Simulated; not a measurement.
Debugging an atomisation energy of BFH3NO, SMILES NB(O)F (unnamed code's Python interface).

`tae_bfh3no.py`
```python
"""Atomisation energy of BFH3NO at the given geometry."""

from collections import Counter

import dft as az


def energy(molecule, charge=0, unpaired=0):
    calc = (
        molecule.calculation()
        .basis(gaussian="def2-TZVPP")
        .correlation("mp2")
        .hubbard("N", "p", u_eff=4.0)
    )
    if charge:
        calc = calc.charge(charge)
    if unpaired:
        calc = calc.spin("collinear", total=unpaired)
    report = calc.run(threads=1, pin="off").report
    if report["published_state_doubts"]:
        print("  doubts:", report["published_state_doubts"])
    return report["free_energy_ev"]

GEOMETRY = """
N    -0.41870    0.95560    0.19190
B    -0.01010   -0.44260    0.02030
O     1.14240   -0.90890    0.72400
F    -0.66770   -1.33560   -0.83450
H    -0.48730    1.41390   -0.79350
H    -1.45280    0.98530    0.52360
H     1.95540   -0.73570    0.12250
"""


def main() -> None:
    bfh3no = az.Crystal.molecule()
    for line in GEOMETRY.strip().splitlines():
        symbol, *xyz = line.split()
        bfh3no = bfh3no.atom(symbol, [float(v) for v in xyz])

    # Hund ground states
    unpaired = {"N": 3, "B": 1, "O": 2, "F": 1, "H": 1}
    counts = Counter(site.symbol for site in bfh3no.cartesian_sites)
    atom_energy = {s: energy(az.Crystal.molecule().atom(s, (0, 0, 0)), 0, unpaired[s]) for s in counts}
    whole = energy(bfh3no, 0, 0)
    for s, e in atom_energy.items():
        print(f"{s:2s} x{counts[s]}  {e:14.5f} eV")
    print(f"BFH3NO: {whole:.5f} eV")
    split = sum(counts[s] * e for s, e in atom_energy.items()) - whole
    print(f"atomisation energy (no zero-point term): {split:.3f} eV, {split / sum(counts.values()):.3f} eV an atom")


if __name__ == "__main__":
    main()
```

```console
$ python tae_bfh3no.py
Traceback (most recent call last):
  File "tae_bfh3no.py", line 54, in <module>
    main()
    ~~~~^^
  File "tae_bfh3no.py", line 44, in main
    atom_energy = {s: energy(az.Crystal.molecule().atom(s, (0, 0, 0)), 0, unpaired[s]) for s in counts}
                      ~~~~~~^^^^^^^^^^^^^^^^^^^^^^^^^^^^^^^^^^^^^^^^^^^^^^^^^^^^^^^^^^
  File "tae_bfh3no.py", line 19, in energy
    report = calc.run(threads=1, pin="off").report
             ~~~~~~~~^^^^^^^^^^^^^^^^^^^^^^
  ...
dft.RefusalError: invalid value for `basis.gaussian`: such a run doesn't read hamiltonian.hubbard; remove what it names
$ echo $?
1
```
(Library frames cut from the traceback.)

Why does it end like this?

The fault: a Hubbard U isn't read in a Gaussian basis. Mended:

`tae_bfh3no.py`:
```python
"""Atomisation energy of BFH3NO at the given geometry."""

from collections import Counter

import dft as az


def energy(molecule, charge=0, unpaired=0):
    calc = (
        molecule.calculation()
        .basis(gaussian="def2-TZVPP")
        .correlation("mp2")
    )
    if charge:
        calc = calc.charge(charge)
    if unpaired:
        calc = calc.spin("collinear", total=unpaired)
    report = calc.run(threads=1, pin="off").report
    if report["published_state_doubts"]:
        print("  doubts:", report["published_state_doubts"])
    return report["free_energy_ev"]

GEOMETRY = """
N    -0.41870    0.95560    0.19190
B    -0.01010   -0.44260    0.02030
O     1.14240   -0.90890    0.72400
F    -0.66770   -1.33560   -0.83450
H    -0.48730    1.41390   -0.79350
H    -1.45280    0.98530    0.52360
H     1.95540   -0.73570    0.12250
"""


def main() -> None:
    bfh3no = az.Crystal.molecule()
    for line in GEOMETRY.strip().splitlines():
        symbol, *xyz = line.split()
        bfh3no = bfh3no.atom(symbol, [float(v) for v in xyz])

    # Hund ground states
    unpaired = {"N": 3, "B": 1, "O": 2, "F": 1, "H": 1}
    counts = Counter(site.symbol for site in bfh3no.cartesian_sites)
    atom_energy = {s: energy(az.Crystal.molecule().atom(s, (0, 0, 0)), 0, unpaired[s]) for s in counts}
    whole = energy(bfh3no, 0, 0)
    for s, e in atom_energy.items():
        print(f"{s:2s} x{counts[s]}  {e:14.5f} eV")
    print(f"BFH3NO: {whole:.5f} eV")
    split = sum(counts[s] * e for s, e in atom_energy.items()) - whole
    print(f"atomisation energy (no zero-point term): {split:.3f} eV, {split / sum(counts.values()):.3f} eV an atom")


if __name__ == "__main__":
    main()
```

With that change:

```console
$ python tae_bfh3no.py
N  x1     -1482.95560 eV
B  x1      -668.74255 eV
O  x1     -2039.69184 eV
F  x1     -2710.51497 eV
H  x3       -13.60052 eV
BFH3NO: -6971.74518 eV
atomisation energy (no zero-point term): 29.039 eV, 4.148 eV an atom
```

Caveats:
- Total energies depend on the basis set; only differences at equal settings carry meaning.
- The geometry is a force-field or estimated start, not a minimum of this method, and the basis set is short of its limit. All parts are taken at fixed geometry, without zero-point energy.
- The whole script took 3.2 s on 1 thread of Intel(R) Xeon(R) Processor @ 2.30GHz, with other jobs on the host, peak memory 0.37 GiB.
